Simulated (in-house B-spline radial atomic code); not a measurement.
**Kr¹⁰⁺: excited configurations in jj coupling**

How much energy does it take to promote electrons of Kr¹⁰⁺ to other shells? Each configuration is solved by itself and compared with the reference.

Method: Dirac-Hartree-Fock, average of configuration, Fermi nucleus, basis-set limit. Code: in-house B-spline radial atomic code version 1.

## Step 1: The system

```
element       : krypton (Z = 36)
charge        : +10
electrons     : 26
configuration : 1s2 2s2 2p6 3s2 3p6 3d-4 3d+4
Hamiltonian   : Dirac-Coulomb
nucleus       : Fermi, rms radius 4.188 fm
```

In configurations, a minus sign after the shell means j = l − 1/2 and a plus sign j = l + 1/2; the count of electrons follows.

Input settings:

```ini
Z = 36
electrons = 26.0
configuration = 1s2 2s2 2p6 3s2 3p6 3d-4 3d+4
hamiltonian = dirac
method = hf
spin_polarised = False
nucleus = fermi
rms_radius = 4.1884
mass_number = 84
atomic_mass = 83.91149772708
speed_of_light = 137.035999084
```

The reference is known from an earlier run: -2752.323039 hartree in all. Up to eight levels, counted from the top:

```tsv
orbital	occupation	energy (eV)	<r> (bohr)
2s1/2	2	-2188.08	0.1825
2p1/2	2	-1993.77	0.1573
2p3/2	4	-1937.52	0.1610
3s1/2	2	-514.04	0.5154
3p1/2	2	-445.06	0.5143
3p3/2	4	-432.15	0.5238
3d3/2	4	-314.80	0.5080
3d5/2	4	-312.60	0.5113
```

## Step 2: Configuration 1s2 2s2 2p6 3s2 3p-1 3p+4 3d-2 3d+6 4d+1

The settings differ from step 1 so:

```diff
@@ -2,3 +2,3 @@
 electrons = 26.0
-configuration = 1s2 2s2 2p6 3s2 3p6 3d-4 3d+4
+configuration = 1s2 2s2 2p6 3s2 3p-1 3p+4 3d-2 3d+6 4d+1
 hamiltonian = dirac
```

The program writes no log. Results of the run, from its result record (rounded, main fields):

```text
{
  "status": "converged",
  "scf [iteration, energy, orbital gradient]": [
    [1, -2706.00103851, 1.7],
    [2, -2735.54963131, 0.823],
    [3, -2740.60152013, 0.273],
    [4, -2741.21347154, 0.0869],
    [5, -2741.27318257, 0.0325],
    [6, -2741.28376225, 0.00169],
    [7, -2741.28378486, 7.4e-05],
    [8, -2741.2837849, 3.63e-06],
    [9, -2741.2837849, 1.17e-07]
  ],
  "energy [hartree]": {"total": -2741.2837849, "kinetic": 2816.47199659, "nuclear": -6395.7593495, "coulomb": 922.576448068, "exact_exchange": -84.5728800459},
  "breit [hartree]": {"gaunt": 1.548206, "retardation": -0.148072, "frequency_dependence": -0.007371945},
  "qed [hartree]": {"self_energy": 1.056984, "uehling": -0.1088471, "wichmann_kroll": 0.00123209},
  "recoil [hartree]": 0.01310632,
  "total_with_corrections [hartree]": -2738.92854818,
  "orbitals [hartree, bohr; first row names the columns]": [
    ["name", "occ", "eps", "<r>"],
    ["1s1/2", 2.0, -539.24218, 0.041465],
    ["2s1/2", 2.0, -81.347573, 0.18237],
    ["2p1/2", 2.0, -74.046151, 0.15715],
    ["2p3/2", 4.0, -72.242182, 0.16103],
    ["3s1/2", 2.0, -19.446495, 0.51147],
    ["3p1/2", 1.0, -16.856191, 0.50938],
    ["3p3/2", 4.0, -16.660597, 0.51711],
    ["3d3/2", 2.0, -12.108763, 0.49864],
    ["3d5/2", 6.0, -12.228445, 0.50009],
    ["4d5/2", 1.0, -5.0599208, 1.389]
  ],
  "sum_r [bohr^k]": {"-1": 177.6606, "1": 10.39368, "2": 6.979244},
  "energy_minus_base [hartree]": 11.0392538,
  "energy_minus_base_with_corrections [hartree]": 11.0207538
}
```

Wall time 1.4 s (1 thread, shared host).

energy_minus_base is the energy less that of the reference run.

## Step 3: Run with 1s2 2s2 2p6 3s2 3p-2 3p+3 3d-3 3d+5 6p-1

The settings differ from step 2 so:

```diff
@@ -2,3 +2,3 @@
 electrons = 26.0
-configuration = 1s2 2s2 2p6 3s2 3p-1 3p+4 3d-2 3d+6 4d+1
+configuration = 1s2 2s2 2p6 3s2 3p-2 3p+3 3d-3 3d+5 6p-1
 hamiltonian = dirac
```

Main fields:

```text
{
  "status": "converged",
  "scf [iteration, energy, orbital gradient]": [
    [1, -2702.85259009, 1.71],
    [2, -2733.8687902, 0.73],
    [3, -2738.13358502, 0.255],
    [4, -2738.65438483, 0.0854],
    [5, -2738.70987959, 0.028],
    [6, -2738.71819956, 0.00101],
    [7, -2738.71820695, 1.51e-05],
    [8, -2738.71820695, 1.01e-06],
    [9, -2738.71820695, 6.8e-08]
  ],
  "energy [hartree]": {"total": -2738.71820695, "kinetic": 2814.72702229, "nuclear": -6380.66192525, "coulomb": 910.941792774, "exact_exchange": -83.7250967556},
  "breit [hartree]": {"gaunt": 1.556073, "retardation": -0.1479913, "frequency_dependence": -0.00710307},
  "qed [hartree]": {"self_energy": 1.056155, "uehling": -0.1088624, "wichmann_kroll": 0.001232273},
  "recoil [hartree]": 0.01309997,
  "total_with_corrections [hartree]": -2736.35560356,
  "orbitals [hartree, bohr; first row names the columns]": [
    ["name", "occ", "eps", "<r>"],
    ["1s1/2", 2.0, -539.67495, 0.041466],
    ["2s1/2", 2.0, -81.803498, 0.18237],
    ["2p1/2", 2.0, -74.64997, 0.157],
    ["2p3/2", 4.0, -72.621997, 0.1612],
    ["3s1/2", 2.0, -19.879031, 0.51093],
    ["3p1/2", 2.0, -17.329643, 0.50857],
    ["3p3/2", 3.0, -17.057776, 0.51644],
    ["3d3/2", 3.0, -12.679405, 0.49668],
    ["3d5/2", 5.0, -12.565873, 0.49952],
    ["6p1/2", 1.0, -2.2984365, 3.5225]
  ],
  "sum_r [bohr^k]": {"-1": 177.2413, "1": 12.50485, "2": 18.63883},
  "energy_minus_base [hartree]": 13.6048317,
  "energy_minus_base_with_corrections [hartree]": 13.5936985
}
```

Wall time 1.5 s (1 thread, shared host).

## Step 4: 1s2 2s2 2p6 3s2 3p6 3d-2 3d+5 6d-1

The settings differ from step 3 so:

```diff
@@ -2,3 +2,3 @@
 electrons = 26.0
-configuration = 1s2 2s2 2p6 3s2 3p-2 3p+3 3d-3 3d+5 6p-1
+configuration = 1s2 2s2 2p6 3s2 3p6 3d-2 3d+5 6d-1
 hamiltonian = dirac
```

Main fields:

```text
{
  "status": "converged",
  "scf [iteration, energy, orbital gradient]": [
    [1, -2708.50571166, 1.7],
    [2, -2738.88015048, 0.67],
    [3, -2742.32856948, 0.241],
    [4, -2742.7745401, 0.0847],
    [5, -2742.82844625, 0.0248],
    [6, -2742.83486457, 0.000661],
    [7, -2742.83486774, 1.25e-05],
    [8, -2742.83486774, 9.45e-07],
    [9, -2742.83486774, 7.22e-08]
  ],
  "energy [hartree]": {"total": -2742.83486774, "kinetic": 2818.87369382, "nuclear": -6387.73107984, "coulomb": 910.814691175, "exact_exchange": -84.7921728948},
  "breit [hartree]": {"gaunt": 1.56342, "retardation": -0.1496647, "frequency_dependence": -0.007351108},
  "qed [hartree]": {"self_energy": 1.056749, "uehling": -0.1088495, "wichmann_kroll": 0.001232143},
  "recoil [hartree]": 0.01313351,
  "total_with_corrections [hartree]": -2740.46619823,
  "orbitals [hartree, bohr; first row names the columns]": [
    ["name", "occ", "eps", "<r>"],
    ["1s1/2", 2.0, -539.53413, 0.041471],
    ["2s1/2", 2.0, -81.863429, 0.18242],
    ["2p1/2", 2.0, -74.631521, 0.15697],
    ["2p3/2", 4.0, -72.703498, 0.16104],
    ["3s1/2", 2.0, -20.026905, 0.51015],
    ["3p1/2", 2.0, -17.274768, 0.5088],
    ["3p3/2", 4.0, -17.089359, 0.51619],
    ["3d3/2", 2.0, -12.735311, 0.49509],
    ["3d5/2", 5.0, -12.700846, 0.49797],
    ["6d3/2", 1.0, -2.0045641, 3.8613]
  ],
  "sum_r [bohr^k]": {"-1": 177.4376, "1": 12.84989, "2": 21.55573},
  "energy_minus_base [hartree]": 9.48817093,
  "energy_minus_base_with_corrections [hartree]": 9.48310378
}
```

It took 1.4 s on 1 thread, shared host.

## Step 5: Run with 1s2 2s2 2p6 3s2 3p6 3d-1 3d+6 4d+1

The settings differ from step 4 so:

```diff
@@ -2,3 +2,3 @@
 electrons = 26.0
-configuration = 1s2 2s2 2p6 3s2 3p6 3d-2 3d+5 6d-1
+configuration = 1s2 2s2 2p6 3s2 3p6 3d-1 3d+6 4d+1
 hamiltonian = dirac
```

Main fields:

```text
{
  "status": "converged",
  "scf [iteration, energy, orbital gradient]": [
    [1, -2712.15424589, 1.69],
    [2, -2740.96742198, 0.774],
    [3, -2745.2663121, 0.265],
    [4, -2745.81012003, 0.0869],
    [5, -2745.86856751, 0.0303],
    [6, -2745.8774546, 0.00135],
    [7, -2745.87746673, 7.3e-05],
    [8, -2745.87746677, 4.82e-06],
    [9, -2745.87746677, 2.01e-07]
  ],
  "energy [hartree]": {"total": -2745.87746677, "kinetic": 2821.7901341, "nuclear": -6405.52003613, "coulomb": 924.007039922, "exact_exchange": -86.1546046611},
  "breit [hartree]": {"gaunt": 1.562177, "retardation": -0.1497745, "frequency_dependence": -0.007366642},
  "qed [hartree]": {"self_energy": 1.05688, "uehling": -0.1088441, "wichmann_kroll": 0.001232082},
  "recoil [hartree]": 0.01314061,
  "total_with_corrections [hartree]": -2743.51002233,
  "orbitals [hartree, bohr; first row names the columns]": [
    ["name", "occ", "eps", "<r>"],
    ["1s1/2", 2.0, -539.03686, 0.041471],
    ["2s1/2", 2.0, -81.366241, 0.18243],
    ["2p1/2", 2.0, -74.068584, 0.15684],
    ["2p3/2", 4.0, -72.240087, 0.16113],
    ["3s1/2", 2.0, -19.564593, 0.51073],
    ["3p1/2", 2.0, -16.684614, 0.51028],
    ["3p3/2", 4.0, -16.691118, 0.51662],
    ["3d3/2", 1.0, -12.24362, 0.49729],
    ["3d5/2", 6.0, -12.25859, 0.49899],
    ["4d5/2", 1.0, -5.0632626, 1.3881]
  ],
  "sum_r [bohr^k]": {"-1": 177.9318, "1": 10.39386, "2": 6.968181},
  "energy_minus_base [hartree]": 6.4455719,
  "energy_minus_base_with_corrections [hartree]": 6.43927967
}
```

Run time: 1.2 s. Hardware: 1 thread, shared host.

## Step 6: Run with 1s2 2s2 2p6 3s2 3p-1 3p+4 3d-3 3d+5 5g-1

The settings differ from step 5 so:

```diff
@@ -2,3 +2,3 @@
 electrons = 26.0
-configuration = 1s2 2s2 2p6 3s2 3p6 3d-1 3d+6 4d+1
+configuration = 1s2 2s2 2p6 3s2 3p-1 3p+4 3d-3 3d+5 5g-1
 hamiltonian = dirac
```

Main fields:

```text
{
  "status": "converged",
  "scf [iteration, energy, orbital gradient]": [
    [1, -2702.42753683, 1.71],
    [2, -2733.75620349, 0.701],
    [3, -2737.97543791, 0.244],
    [4, -2738.49488889, 0.0822],
    [5, -2738.55118984, 0.0263],
    [6, -2738.55940131, 0.00101],
    [7, -2738.5594099, 1.32e-05],
    [8, -2738.5594099, 6.79e-07],
    [9, -2738.5594099, 5.64e-08]
  ],
  "energy [hartree]": {"total": -2738.5594099, "kinetic": 2813.86375789, "nuclear": -6381.21592597, "coulomb": 912.488091842, "exact_exchange": -83.6953336651},
  "breit [hartree]": {"gaunt": 1.54939, "retardation": -0.1478815, "frequency_dependence": -0.007358163},
  "qed [hartree]": {"self_energy": 1.056881, "uehling": -0.1088545, "wichmann_kroll": 0.001232173},
  "recoil [hartree]": 0.01311028,
  "total_with_corrections [hartree]": -2736.2028905,
  "orbitals [hartree, bohr; first row names the columns]": [
    ["name", "occ", "eps", "<r>"],
    ["1s1/2", 2.0, -539.64958, 0.041465],
    ["2s1/2", 2.0, -81.751199, 0.18235],
    ["2p1/2", 2.0, -74.5138, 0.15728],
    ["2p3/2", 4.0, -72.613641, 0.16094],
    ["3s1/2", 2.0, -19.802406, 0.51072],
    ["3p1/2", 1.0, -17.339832, 0.50768],
    ["3p3/2", 4.0, -16.952607, 0.51645],
    ["3d3/2", 3.0, -12.491799, 0.49653],
    ["3d5/2", 5.0, -12.565787, 0.49866],
    ["5g7/2", 1.0, -2.423534, 2.4908]
  ],
  "sum_r [bohr^k]": {"-1": 177.2566, "1": 11.47447, "2": 11.53826},
  "energy_minus_base [hartree]": 13.7636288,
  "energy_minus_base_with_corrections [hartree]": 13.7464115
}
```

Wall time 1.4 s (1 thread, shared host).

## Step 7: Run with 1s2 2s2 2p6 3s2 3p-1 3p+4 3d-3 3d+5 6d+1

The settings differ from step 6 so:

```diff
@@ -2,3 +2,3 @@
 electrons = 26.0
-configuration = 1s2 2s2 2p6 3s2 3p-1 3p+4 3d-3 3d+5 5g-1
+configuration = 1s2 2s2 2p6 3s2 3p-1 3p+4 3d-3 3d+5 6d+1
 hamiltonian = dirac
```

Main fields:

```text
{
  "status": "converged",
  "scf [iteration, energy, orbital gradient]": [
    [1, -2702.24641328, 1.71],
    [2, -2733.31392686, 0.7],
    [3, -2737.55502177, 0.242],
    [4, -2738.07668145, 0.0812],
    [5, -2738.13240033, 0.0264],
    [6, -2738.14076944, 0.00103],
    [7, -2738.14077824, 1.58e-05],
    [8, -2738.14077824, 1.11e-06],
    [9, -2738.14077824, 7.17e-08]
  ],
  "energy [hartree]": {"total": -2738.14077824, "kinetic": 2813.44177079, "nuclear": -6377.85352938, "coulomb": 909.988608461, "exact_exchange": -83.7176281038},
  "breit [hartree]": {"gaunt": 1.549511, "retardation": -0.1479227, "frequency_dependence": -0.007357411},
  "qed [hartree]": {"self_energy": 1.056863, "uehling": -0.1088526, "wichmann_kroll": 0.001232151},
  "recoil [hartree]": 0.01310311,
  "total_with_corrections [hartree]": -2735.78420144,
  "orbitals [hartree, bohr; first row names the columns]": [
    ["name", "occ", "eps", "<r>"],
    ["1s1/2", 2.0, -539.74197, 0.041465],
    ["2s1/2", 2.0, -81.844779, 0.18236],
    ["2p1/2", 2.0, -74.605958, 0.15728],
    ["2p3/2", 4.0, -72.707426, 0.16094],
    ["3s1/2", 2.0, -19.908361, 0.5109],
    ["3p1/2", 1.0, -17.445341, 0.5079],
    ["3p3/2", 4.0, -17.059017, 0.51668],
    ["3d3/2", 3.0, -12.596126, 0.49692],
    ["3d5/2", 5.0, -12.672631, 0.49893],
    ["6d5/2", 1.0, -2.0050208, 3.8603]
  ],
  "sum_r [bohr^k]": {"-1": 177.1632, "1": 12.84813, "2": 21.55499},
  "energy_minus_base [hartree]": 14.1822604,
  "energy_minus_base_with_corrections [hartree]": 14.1651006
}
```

Wall time 1.4 s (1 thread, shared host).

## Step 8: Configuration 1s2 2s2 2p6 3s2 3p6 3d-3 3d+5

The settings differ from step 7 so:

```diff
@@ -2,3 +2,3 @@
 electrons = 26.0
-configuration = 1s2 2s2 2p6 3s2 3p-1 3p+4 3d-3 3d+5 6d+1
+configuration = 1s2 2s2 2p6 3s2 3p6 3d-3 3d+5
 hamiltonian = dirac
```

Main fields:

```text
{
  "status": "converged",
  "scf [iteration, energy, orbital gradient]": [
    [1, -2718.5299689, 1.66],
    [2, -2747.03710326, 0.723],
    [3, -2751.66828629, 0.242],
    [4, -2752.19983999, 0.0773],
    [5, -2752.25039741, 0.0277],
    [6, -2752.25937082, 0.000876],
    [7, -2752.2593766, 2.1e-05],
    [8, -2752.2593766, 1.77e-06],
    [9, -2752.2593766, 8.73e-08]
  ],
  "energy [hartree]": {"total": -2752.2593766, "kinetic": 2828.26042161, "nuclear": -6438.1078436, "coulomb": 944.36036449, "exact_exchange": -86.772319097},
  "breit [hartree]": {"gaunt": 1.566646, "retardation": -0.1499093, "frequency_dependence": -0.007315794},
  "qed [hartree]": {"self_energy": 1.0561, "uehling": -0.1088031, "wichmann_kroll": 0.001231618},
  "recoil [hartree]": 0.01312753,
  "total_with_corrections [hartree]": -2749.88829947,
  "orbitals [hartree, bohr; first row names the columns]": [
    ["name", "occ", "eps", "<r>"],
    ["1s1/2", 2.0, -538.10803, 0.04147],
    ["2s1/2", 2.0, -80.419062, 0.18251],
    ["2p1/2", 2.0, -73.221774, 0.15715],
    ["2p3/2", 4.0, -71.241253, 0.1611],
    ["3s1/2", 2.0, -18.893473, 0.51537],
    ["3p1/2", 2.0, -16.234274, 0.51499],
    ["3p3/2", 4.0, -15.945293, 0.52338],
    ["3d3/2", 3.0, -11.552014, 0.50818],
    ["3d5/2", 5.0, -11.503175, 0.51099]
  ],
  "sum_r [bohr^k]": {"-1": 178.837, "1": 9.640426, "2": 5.256596},
  "energy_minus_base [hartree]": 0.0636620736,
  "energy_minus_base_with_corrections [hartree]": 0.061002535
}
```

Wall time 0.84 s (1 thread, shared host).

## Step 9: 1s2 2s2 2p6 3s2 3p6 3d-2 3d+6

The settings differ from step 8 so:

```diff
@@ -2,3 +2,3 @@
 electrons = 26.0
-configuration = 1s2 2s2 2p6 3s2 3p6 3d-3 3d+5
+configuration = 1s2 2s2 2p6 3s2 3p6 3d-2 3d+6
 hamiltonian = dirac
```

Main fields:

```text
{
  "status": "converged",
  "scf [iteration, energy, orbital gradient]": [
    [1, -2718.47915954, 1.66],
    [2, -2747.12509369, 0.746],
    [3, -2751.64412328, 0.248],
    [4, -2752.16758007, 0.0805],
    [5, -2752.21856876, 0.0281],
    [6, -2752.22729341, 0.000756],
    [7, -2752.22729797, 1.56e-05],
    [8, -2752.22729798, 1e-06],
    [9, -2752.22729798, 5.62e-08]
  ],
  "energy [hartree]": {"total": -2752.22729798, "kinetic": 2828.12557158, "nuclear": -6437.8142846, "coulomb": 944.842932381, "exact_exchange": -87.3815173304},
  "breit [hartree]": {"gaunt": 1.564722, "retardation": -0.1499104, "frequency_dependence": -0.007332122},
  "qed [hartree]": {"self_energy": 1.056275, "uehling": -0.1088037, "wichmann_kroll": 0.001231625},
  "recoil [hartree]": 0.01312781,
  "total_with_corrections [hartree]": -2749.85798758,
  "orbitals [hartree, bohr; first row names the columns]": [
    ["name", "occ", "eps", "<r>"],
    ["1s1/2", 2.0, -538.1165, 0.04147],
    ["2s1/2", 2.0, -80.42595, 0.18251],
    ["2p1/2", 2.0, -73.172011, 0.15702],
    ["2p3/2", 4.0, -71.278316, 0.16117],
    ["3s1/2", 2.0, -18.895615, 0.51534],
    ["3p1/2", 2.0, -16.111858, 0.51568],
    ["3p3/2", 4.0, -16.008499, 0.52295],
    ["3d3/2", 2.0, -11.534217, 0.50839],
    ["3d5/2", 6.0, -11.517719, 0.51073]
  ],
  "sum_r [bohr^k]": {"-1": 178.8288, "1": 9.641652, "2": 5.25783},
  "energy_minus_base [hartree]": 0.0957406948,
  "energy_minus_base_with_corrections [hartree]": 0.0913144271
}
```

It took 0.85 s on 1 thread, shared host.

Radial density 4πr²n(r) and radial functions P(r) = rR(r):

```tsv
r (bohr)	4πr²n	3p3/2	3d5/2
0.00262	2.775	0.0038	0.0000
0.00370	4.998	0.0073	0.0000
0.00522	8.705	0.0140	0.0001
0.00737	14.51	0.0268	0.0003
0.0104	22.71	0.0502	0.0009
0.0147	32.60	0.0922	0.0023
0.0207	41.37	0.1632	0.0061
0.0293	45.03	0.2783	0.0155
0.0413	41.59	0.4421	0.0380
0.0583	37.09	0.6404	0.0885
0.0823	41.94	0.8024	0.1931
0.116	52.38	0.7846	0.3843
0.164	48.20	0.4134	0.6858
0.231	31.74	-0.3330	1.0529
0.327	30.54	-1.1623	1.3514
0.461	34.35	-1.5131	1.3771
0.651	19.95	-1.1743	1.0596
0.919	4.764	-0.5409	0.5678
1.30	0.3794	-0.1283	0.1826
1.83	0.007829	-0.0129	0.0292
```

On the record's full grid the radial density has clear maxima near r = 0.029, 0.14, 0.46 bohr.

X-ray form factor of the spherical density:

```tsv
sinθ/λ (1/Å)	f (electrons)
0	26.000
0.1	25.617
0.2	24.518
0.3	22.845
0.4	20.791
0.6	16.356
0.8	12.489
1	9.700
1.4	6.805
1.8	5.551
2.5	4.011
4	1.890
6	1.154
```

## Step 10: Energies above the reference

| net move | configuration | energy above the reference (eV) | with Breit, QED, recoil (eV) | largest <r> (bohr) |
| --- | --- | --- | --- | --- |
| 3d3/2 → 3d5/2 | 1s2 2s2 2p6 3s2 3p6 3d-3 3d+5 | 1.732 | 1.660 | 0.523 |
| 2×3d3/2 → 2×3d5/2 | 1s2 2s2 2p6 3s2 3p6 3d-2 3d+6 | 2.605 | 2.485 | 0.523 |
| 3×3d3/2 → 2×3d5/2, 4d5/2 | 1s2 2s2 2p6 3s2 3p6 3d-1 3d+6 4d+1 | 175.39 | 175.22 | 1.39 |
| 2×3d3/2 → 3d5/2, 6d3/2 | 1s2 2s2 2p6 3s2 3p6 3d-2 3d+5 6d-1 | 258.19 | 258.05 | 3.86 |
| 2×3d3/2, 3p1/2 → 2×3d5/2, 4d5/2 | 1s2 2s2 2p6 3s2 3p-1 3p+4 3d-2 3d+6 4d+1 | 300.39 | 299.89 | 1.39 |
| 3d3/2, 3p3/2 → 3d5/2, 6p1/2 | 1s2 2s2 2p6 3s2 3p-2 3p+3 3d-3 3d+5 6p-1 | 370.21 | 369.90 | 3.52 |
| 3d3/2, 3p1/2 → 3d5/2, 5g7/2 | 1s2 2s2 2p6 3s2 3p-1 3p+4 3d-3 3d+5 5g-1 | 374.53 | 374.06 | 2.49 |
| 3d3/2, 3p1/2 → 3d5/2, 6d5/2 | 1s2 2s2 2p6 3s2 3p-1 3p+4 3d-3 3d+5 6d+1 | 385.92 | 385.45 | 3.86 |

The energies run from 1.732 eV (3d3/2 → 3d5/2) to 385.92 eV (3d3/2, 3p1/2 → 3d5/2, 6d5/2). 3 of them lie more than 2 % above the ionisation threshold that Koopmans' theorem gives (312.60 eV), where such states can decay by emitting an electron. Two partly filled shells share a symmetry and can mix in the average, which may lower the energy, for: 2×3d3/2 → 3d5/2, 6d3/2; 3d3/2, 3p1/2 → 3d5/2, 6d5/2. These are averages over configurations, without correlation, not spectroscopic levels.
